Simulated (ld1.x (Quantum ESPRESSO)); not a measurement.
**A PAW potential for Tb, from input to tests**

Do these settings give a usable potential? It is generated, then checked for transferability, scattering, ghosts and hardness.

The numbers are computed with ld1.x (Quantum ESPRESSO) 7.5 (PBE, scalar-relativistic, spin-unpolarised reference atom).

## (1) Starting point

The settings as typed:

| Property | Result |
| --- | --- |
| element | terbium (Tb, Z = 65) |
| type | PAW |
| frozen core | [Kr] 4d10 |
| valence charge | 19 |
| reference configuration | 4f9 5s2 5p6 5d0 6s1.75 6p0 (charge +0.25) |
| partial waves | 5s (bound): rcut 1.80, rcutus 2.20 bohr; 6s (bound): rcut 1.80, rcutus 2.20 bohr; 5p (bound): rcut 2.45, rcutus 2.60 bohr; 6p (bound, empty): rcut 2.45, rcutus 2.60 bohr; 5d (bound, empty): rcut 1.85, rcutus 2.10 bohr; 5d channel at 3.35 Ry: rcut 1.85, rcutus 2.10 bohr; 4f (bound): rcut 0.60, rcutus 0.70 bohr; 4f channel at 1.1 Ry: rcut 0.60, rcutus 0.70 bohr |
| local potential | all-electron potential smoothed inside 0.55 bohr (lloc = -1) |
| core correction | Bessel-smoothed model core, default radius (core density twice the valence density) |
| augmentation charge | BESSEL, radius 0.55 bohr |

The nodes and maxima of the atom's own shells, from an earlier all-electron run, set the scale for the radii.

All-electron outer shells of the reference configuration (PBE, scalar-relativistic, ld1.x):

| shell | level (eV) | outermost node (bohr) | outermost maximum (bohr) |
| --- | --- | --- | --- |
| 4p | -281.83 | 0.28 | 0.53 |
| 4d | -148.39 | 0.26 | 0.55 |
| 5s | -48.97 | 0.64 | 1.18 |
| 5p | -26.31 | 0.69 | 1.35 |
| 6s | -4.90 | 1.60 | 3.45 |
| 4f | -4.50 | – | 0.56 |
| 5d | -2.60 | 0.78 | 2.09 |
| 6p | -2.16 | 1.95 | 4.66 |

## (2) Generation

Contents of Tb.in:

```
 &input
   title='Tb', zed=65., rel=1, dft='PBE', iswitch=3,
   config='[Xe] 4f9 5d0 6s1.75 6p0',
   nld=4, rlderiv=2.85, eminld=-6.0, emaxld=5.0, deld=0.02
 /
 &inputp
   pseudotype=3, lpaw=.true., tm=.true., lloc=-1, rcloc=0.55,
   nlcc=.true., new_core_ps=.true.,
   which_augfun='BESSEL', rmatch_augfun=0.55,
   file_pseudopw='Tb.UPF', file_wfcaegen='ae.wfc', file_wfcncgen='nc.wfc', file_beta='beta', file_chi='chi', file_wfcusgen='us.wfc'
 /
8
5S  1  0   2.00   0.00  1.80  2.20  0.0
6S  2  0   1.75   0.00  1.80  2.20  0.0
5P  2  1   6.00   0.00  2.45  2.60  0.0
6P  3  1   0.00   0.00  2.45  2.60  0.0
5D  3  2   0.00   0.00  1.85  2.10  0.0
5D  3  2   0.00   3.35  1.85  2.10  0.0
4F  4  3   9.00   0.00  0.60  0.70  0.0
4F  4  3   0.00   1.10  0.60  0.70  0.0
 &test
   configts(1)='4f9 5s2 5p6 5d0 6s1.75 6p0'
 /
```

Command:

```
$ ld1.x < Tb.in > Tb.out
```

Output in Tb.out (without the banner and most projector matrices):

```text
     Program LD1 v.7.5
     --------------------------- All-electron run ----------------------------

     Tb
     scalar relativistic calculation

     atomic number is 65.00
     dft =PBE   lsd =0 sic =0 latt =0  beta=0.20 tr2=1.0E-14
     Exchange-correlation= PBE
                           (   1   4   3   4   0   0   0)
     mesh =1263 r(mesh) =  99.54529 a.u. xmin = -7.00 dx = 0.01250
     1 Ry =  13.60569312 eV, c = 137.03599908

     n l     nl                  e(Ry)          e(Ha)          e(eV)
     1 0     1S 1( 2.00)     -3811.9142     -1905.9571    -51863.7347
     2 0     2S 1( 2.00)      -631.9789      -315.9894     -8598.5107
     2 1     2P 1( 6.00)      -561.5366      -280.7683     -7640.0940
     3 0     3S 1( 2.00)      -140.2527       -70.1263     -1908.2347
     3 1     3P 1( 6.00)      -118.5328       -59.2664     -1612.7205
     4 0     4S 1( 2.00)       -27.8633       -13.9317      -379.0998
     4 1     4P 1( 6.00)       -20.7143       -10.3571      -281.8319
     3 2     3D 1(10.00)       -90.2519       -45.1259     -1227.9393
     5 0     5S 1( 2.00)        -3.5991        -1.7996       -48.9687
     5 1     5P 1( 6.00)        -1.9340        -0.9670       -26.3132
     4 2     4D 1(10.00)       -10.9062        -5.4531      -148.3865
     4 3     4F 1( 9.00)        -0.3308        -0.1654        -4.5002
     5 2     5D 1( 0.00)        -0.1914        -0.0957        -2.6045
     6 0     6S 1( 1.75)        -0.3600        -0.1800        -4.8982
     6 1     6P 1( 0.00)        -0.1585        -0.0792        -2.1562

     final scf error:  8.0E-15 reached in  31 iterations

     Etot =  -23417.811136 Ry,  -11708.905568 Ha, -318615.551935 eV

     Ekin =   25206.908328 Ry,   12603.454164 Ha,  342957.459296 eV
     Encl =  -57225.343543 Ry,  -28612.671772 Ha, -778590.463105 eV
     Eh   =    9112.302018 Ry,    4556.151009 Ha,  123979.184902 eV
     Exc  =    -511.677940 Ry,    -255.838970 Ha,   -6961.733028 eV

     normalization and overlap integrals

     s(1S/1S) =  1.000000  <r> =   0.0215  <r2> =    0.0006  r(max) =   0.0136
     s(2S/2S) =  1.000000  <r> =   0.0915  <r2> =    0.0099  r(max) =   0.0772
     s(2P/2P) =  1.000000  <r> =   0.0809  <r2> =    0.0080  r(max) =   0.0632
     s(3S/3S) =  1.000000  <r> =   0.2393  <r2> =    0.0655  r(max) =   0.2205
     s(3P/3P) =  1.000000  <r> =   0.2381  <r2> =    0.0657  r(max) =   0.2150
     s(4S/4S) =  1.000000  <r> =   0.5414  <r2> =    0.3309  r(max) =   0.5031
     s(4P/4P) =  1.000000  <r> =   0.5736  <r2> =    0.3743  r(max) =   0.5289
     s(3D/3D) =  1.000000  <r> =   0.2165  <r2> =    0.0551  r(max) =   0.1761
     s(5S/5S) =  1.000000  <r> =   1.3267  <r2> =    1.9829  r(max) =   1.1772
     s(5P/5P) =  1.000000  <r> =   1.5727  <r2> =    2.8200  r(max) =   1.3507
     s(4D/4D) =  1.000000  <r> =   0.6238  <r2> =    0.4517  r(max) =   0.5491
     s(4F/4F) =  1.000000  <r> =   0.9083  <r2> =    1.1549  r(max) =   0.5561
     s(5D/5D) =  1.000000  <r> =   3.2170  <r2> =   13.0171  r(max) =   2.0920
     s(6S/6S) =  1.000000  <r> =   4.0486  <r2> =   18.6032  r(max) =   3.4491
     s(6P/6P) =  1.000000  <r> =   5.5760  <r2> =   35.5310  r(max) =   4.6558

     ------------------------ End of All-electron run ------------------------

     --------------------- Generating PAW atomic setup --------------------

      Generating local potential from pseudized AE potential:
      Matching radius rcloc =   0.5500

      Local pseudo, rcloc= 0.549 Estimated cut-off energy=    81.01 Ry

      Computing core charge for nlcc:

       r > 0.79 : true rho core
      Core charge pseudized with two Bessel functions
      Integrated core pseudo-charge :  26.69
      Wfc-us  5S rcutus= 2.227  Estimated cut-off energy=    11.23 Ry
      Wfc-us  6S rcutus= 2.227  Estimated cut-off energy=    22.74 Ry
      Wfc-us  5P rcutus= 2.587  Estimated cut-off energy=    12.81 Ry
      Wfc-us  6P rcutus= 2.587  Estimated cut-off energy=    23.84 Ry
      Wfc-us  5D rcutus= 2.118  Estimated cut-off energy=    24.71 Ry
      Wfc-us  5D rcutus= 2.118  Estimated cut-off energy=    41.71 Ry
      Wfc-us  4F rcutus= 0.705  Estimated cut-off energy=   310.14 Ry
      Wfc-us  4F rcutus= 0.705  Estimated cut-off energy=   314.61 Ry

     Required augmentation: BESSEL   radius:    0.550000
     Suggested rho cutoff for augmentation: 500.00 Ry

     Estimated PAW energy = -728.389282 Ryd

     The PAW screened D coefficients
    23.81237    14.65344     0.00000     0.00000     0.00000     0.00000
     0.00000     0.00000
    14.65344     8.77867     0.00000     0.00000     0.00000     0.00000
     0.00000     0.00000
     0.00000     0.00000     1.58688     2.01953     0.00000     0.00000
     0.00000     0.00000
     0.00000     0.00000     2.01953     1.48952     0.00000     0.00000
     0.00000     0.00000
     0.00000     0.00000     0.00000     0.00000     0.35222     0.68590
     0.00000     0.00000
     0.00000     0.00000     0.00000     0.00000     0.68590     1.28377
     0.00000     0.00000
     0.00000     0.00000     0.00000     0.00000     0.00000     0.00000
    -1.79242    -1.33244
     0.00000     0.00000     0.00000     0.00000     0.00000     0.00000
    -1.33244    -0.98575

     The PAW descreened D coefficients (US)
   -40.47623   -33.97542     0.00000     0.00000     0.00000     0.00000
     0.00000     0.00000
   -33.97542   -20.16546     0.00000     0.00000     0.00000     0.00000
     0.00000     0.00000
     0.00000     0.00000    28.98698   -17.38013     0.00000     0.00000
     0.00000     0.00000
     0.00000     0.00000   -17.38013   -16.49819     0.00000     0.00000
     0.00000     0.00000
     0.00000     0.00000     0.00000     0.00000    -1.82525    -4.38628
     0.00000     0.00000
     0.00000     0.00000     0.00000     0.00000    -4.38628   -10.24276
     0.00000     0.00000
     0.00000     0.00000     0.00000     0.00000     0.00000     0.00000
    11.90936     9.38880
     0.00000     0.00000     0.00000     0.00000     0.00000     0.00000
     9.38880     7.43106

     ------------------- End of pseudopotential generation -------------------

     [... the all-electron block is printed once more ...]


     Computing logarithmic derivative in   2.84164
     Computing logarithmic derivative in   2.84164
     Computing the partial wave expansion
     R is outside the sphere for l=    0 j= 0.00
     R is outside the sphere for l=    0 j= 0.00
     R is outside the sphere for l=    1 j= 0.00
     R is outside the sphere for l=    1 j= 0.00
     R is outside the sphere for l=    2 j= 0.00
     R is outside the sphere for l=    2 j= 0.00
     R is outside the sphere for l=    3 j= 0.00
     R is outside the sphere for l=    3 j= 0.00

     ---------------------- Testing the pseudopotential ----------------------

     Tb
     scalar relativistic calculation

     atomic number is 65.00   valence charge is 19.00
     dft = SLA  PW   PBX  PBC   lsd =0 sic =0 latt =0  beta=0.20 tr2=1.0E-14
     mesh =1263 r(mesh) =  99.54529 xmin = -7.00 dx = 0.01250

     n l     nl             e AE (Ry)        e PS (Ry)    De AE-PS (Ry)
     4 3     4F   1( 9.00)       -0.33076       -0.33068       -0.00008
     1 0     5S   1( 2.00)       -3.59913       -3.59938        0.00025
     2 1     5P   1( 6.00)       -1.93399       -1.93420        0.00022
     3 2     5D   1( 0.00)       -0.19143       -0.19151        0.00008
     2 0     6S   1( 1.75)       -0.36001       -0.36006        0.00005
     3 1     6P   1( 0.00)       -0.15848       -0.15851        0.00003

     eps = 1.5E-15  iter = 23

     Etot =  -23417.811136 Ry,  -11708.905568 Ha, -318615.551935 eV
     Etotps =  -728.385870 Ry,    -364.192935 Ha,   -9910.194620 eV

     Ekin =     492.734904 Ry,     246.367452 Ha,    6703.999888 eV
     Encl =    -951.843251 Ry,    -475.921625 Ha,  -12950.487169 eV
     Ehrt =     242.400064 Ry,     121.200032 Ha,    3298.020881 eV
     Ecxc =    -511.677587 Ry,    -255.838793 Ha,   -6961.728220 eV
     (Ecc =    -101.683943 Ry,     -50.841972 Ha,   -1383.480528 eV)

     ---------------------- End of pseudopotential test ----------------------
```

It took 2.8 s on 1 thread of Neoverse-V1, shared host. (Generation and the later configuration tests together.)

All-electron and pseudo partial waves u(r) = r·R(r), from the program's wave files:

```
r (bohr)    5d AE   5d PS    6p AE    6p PS
   0.130   0.1441  0.0011   0.0515   0.0161
   0.260  -0.0127  0.0088   0.0126   0.0621
   0.390  -0.1925  0.0284  -0.0975   0.1308
   0.520  -0.2146  0.0628  -0.0935   0.2118
   0.650  -0.1277  0.1123  -0.0181   0.2929
   0.780   0.0003  0.1744   0.0686   0.3625
   0.910   0.1300  0.2442   0.1365   0.4106
   1.040   0.2447  0.3159   0.1772   0.4313
   1.170   0.3390  0.3833   0.1919   0.4223
   1.300   0.4129  0.4417   0.1854   0.3861
   1.430   0.4684  0.4880   0.1631   0.3279
   1.560   0.5084  0.5215   0.1298   0.2555
   1.690   0.5358  0.5434   0.0896   0.1771
   1.820   0.5530  0.5563   0.0454   0.0997
   1.950   0.5622  0.5630  -0.0004   0.0286
   2.080   0.5654  0.5654  -0.0463  -0.0338
   2.210   0.5639  0.5639  -0.0911  -0.0872
   2.340   0.5589  0.5589  -0.1340  -0.1334
   2.470   0.5513  0.5513  -0.1746  -0.1746
   2.600   0.5418  0.5418  -0.2126  -0.2126
   2.730   0.5310  0.5310  -0.2478  -0.2478
   2.860   0.5192  0.5192  -0.2802  -0.2802
   2.990   0.5067  0.5067  -0.3097  -0.3097
   3.120   0.4939  0.4939  -0.3366  -0.3366
   3.250   0.4808  0.4808  -0.3607  -0.3607
   3.380   0.4675  0.4675  -0.3822  -0.3822
```

## (3) Configuration tests

Contents of Tb.test.in:

```
 &input
   title='Tb', zed=65., rel=1, dft='PBE', iswitch=2,
   config='[Xe] 4f9 5d0 6s1.75 6p0'
 /
 &test
   file_pseudo='Tb.UPF', nconf=8,
   configts(1)='4f9 5s2 5p6 5d0 6s1.75 6p0',
   configts(2)='4f9 5s2 5p6 5d0 6s2 6p0',
   configts(3)='4f9 5s2 5p6 5d0 6s1 6p0',
   configts(4)='4f9 5s2 5p6 5d0 6s0 6p0',
   configts(5)='4f9 5s2 5p6 5d0 6s1.5 6p0',
   configts(6)='4f8 5s2 5p6 5d1 6s1 6p0',
   configts(7)='4f9 5s2 5p5 5d0 6s2 6p0',
   configts(8)='4f8 5s2 5p6 5d1 6s2 6p0'
 /
```

Command:

```
$ ld1.x < Tb.test.in > Tb.test.out
```

Tb.test.out, the pseudopotential blocks, cut to the lines that bear on the results:

```text
     ---------------------- Testing the pseudopotential ----------------------

     Tb
     scalar relativistic calculation

     atomic number is 65.00   valence charge is 19.00
     dft =SLA  PW   PBX  PBC   lsd =0 sic =0 latt =0  beta=0.20 tr2=1.0E-14
     mesh =1263 r(mesh) =  99.54529 xmin = -7.00 dx = 0.01250

     n l     nl             e AE (Ry)        e PS (Ry)    De AE-PS (Ry)
     4 3     4F   1( 9.00)       -0.33076       -0.33068       -0.00008
     1 0     5S   1( 2.00)       -3.59913       -3.59938        0.00025
     2 1     5P   1( 6.00)       -1.93399       -1.93420        0.00022
     3 2     5D   1( 0.00)       -0.19143       -0.19151        0.00008
     2 0     6S   1( 1.75)       -0.36001       -0.36006        0.00005
     3 1     6P   1( 0.00)       -0.15848       -0.15851        0.00003

     eps = 1.1E-17  iter = 23

     Etot =  -23417.811136 Ry,  -11708.905568 Ha, -318615.551935 eV
     Etotps =  -728.385870 Ry,    -364.192935 Ha,   -9910.194619 eV

     Ekin =     492.734903 Ry,     246.367452 Ha,    6703.999887 eV
     Encl =    -951.843250 Ry,    -475.921625 Ha,  -12950.487167 eV
     Ehrt =     242.400064 Ry,     121.200032 Ha,    3298.020881 eV
     Ecxc =    -511.677586 Ry,    -255.838793 Ha,   -6961.728220 eV
     (Ecc =    -101.683943 Ry,     -50.841972 Ha,   -1383.480528 eV)

     ---------------------- End of pseudopotential test ----------------------

     ---------------------- Testing the pseudopotential ----------------------

     Tb
     [...]
     n l     nl             e AE (Ry)        e PS (Ry)    De AE-PS (Ry)
     4 3     4F   1( 9.00)       -0.22265       -0.22282        0.00017
     1 0     5S   1( 2.00)       -3.48997       -3.49010        0.00013
     2 1     5P   1( 6.00)       -1.82491       -1.82517        0.00026
     3 2     5D   1( 0.00)       -0.09556       -0.09562        0.00006
     2 0     6S   1( 2.00)       -0.27228       -0.27228        0.00001
     3 1     6P   1( 0.00)       -0.08613       -0.08614        0.00002

     eps = 9.3E-15  iter = 33

     Etot =  -23417.890058 Ry,  -11708.945029 Ha, -318616.625721 eV
     Etotps =  -728.464859 Ry,    -364.232429 Ha,   -9911.269319 eV
     dEtot_ae =      -0.078922 Ry
     dEtot_ps =      -0.078989 Ry,   Delta E=       0.000067 Ry

     [...]
     ---------------------- End of pseudopotential test ----------------------
```

6 tests gave no usable energy difference (4f9 5s2 5p6 5d0 6s1 6p0; 4f9 5s2 5p6 5d0 6s0 6p0; 4f9 5s2 5p6 5d0 6s1.5 6p0; 4f8 5s2 5p6 5d1 6s1 6p0; others); the test run stopped with "negative rho".

Excitation and ionisation energies from 4f9 5s2 5p6 5d0 6s1.75 6p0, with the error of the potential.

| valence configuration | charge | ΔE all-electron (eV) | error AE − PS (meV) |
| --- | --- | --- | --- |
| 4f9 5s2 5p6 5d0 6s2 6p0 | 0 | -1.074 | +0.9 |

## (4) Does it scatter like the atom?

Taken from the files of the generation run. The phase is arctan(r·u′/u) with u = r·R, unwrapped, with energies in Ry. A pole is an energy at which the radial function vanishes at the test radius. The pseudo phase is shifted by a multiple of π to meet the all-electron one at the reference energy. Levels narrower than the energy grid can be missing from the poles. Left out: s, p, d, where the overlap operator is not positive , so their phases aren't trusted. The last column is the largest difference on the grid between −1 and +1 Ry.

```tsv
channel	radius (bohr)	reference (Ry)	poles AE	poles PS	window around the reference with phases within 0.05 rad (Ry)	largest difference near zero (rad)
f	2.84	-0.33	-0.29, 3.68	-0.29, 3.68	the whole range	0.000
```

Phases (rad) along the scan:

| E (Ry) | f AE | f PS |
| --- | --- | --- |
| -6.00 | 1.434 | 1.434 |
| -5.48 | 1.428 | 1.428 |
| -4.96 | 1.422 | 1.422 |
| -4.44 | 1.415 | 1.415 |
| -3.92 | 1.406 | 1.406 |
| -3.40 | 1.396 | 1.396 |
| -2.88 | 1.383 | 1.383 |
| -2.36 | 1.367 | 1.367 |
| -1.84 | 1.347 | 1.347 |
| -1.32 | 1.318 | 1.318 |
| -0.80 | 1.264 | 1.264 |
| -0.28 | -1.625 | -1.624 |
| 0.24 | -1.925 | -1.925 |
| 0.76 | -2.094 | -2.094 |
| 1.28 | -2.538 | -2.538 |
| 1.80 | -3.732 | -3.732 |
| 2.32 | -4.362 | -4.362 |
| 2.84 | -4.566 | -4.567 |
| 3.36 | -4.668 | -4.668 |
| 3.88 | -4.737 | -4.737 |
| 4.40 | -4.797 | -4.798 |
| 4.92 | -4.867 | -4.867 |

## (5) Plane-wave convergence, by spherical Bessel functions

A separate test, outside the generator: the pseudo-atom's Hamiltonian at the reference potential is diagonalised in spherical Bessel functions j_l(qr) that vanish at 20 bohr, with q² up to the cutoff.

No cutoffs are read. The overlap operator is not positive in s, p, d (lowest eigenvalue -1.168), so the test is not defined there. The ghost test is not conclusive.

## (6) Summary of results

| quantity | value |
| --- | --- |
| cutoffs | not determined |
| bound ghosts | not determined |
| largest test error (AE − PS) | +0.9 meV, for 4f9 5s2 5p6 5d0 6s2 6p0 (6 tests unsolved) |
| largest phase difference near zero energy, channels read | 0.000 rad |
| lowest eigenvalue of the overlap (Bessel basis) | -1.168 (p) |

What this shows: The overlap operator is not positive definite in s, p, d, so a plane-wave run would break down once the basis is large enough. The worst unpolarised test, 4f9 5s2 5p6 5d0 6s2 6p0, is off by 0.9 meV on 1.1 eV; by total energies transferability rates as very good where solved. The test run broke off, so later configurations gave nothing; the verdict rests on few tests. No cutoffs are read. Ghosts could not be judged. Near zero energy the phases of the channels with partial waves that could be evaluated agree within 0.001 rad. These are tests on the free atom; a crystal test is still owed.
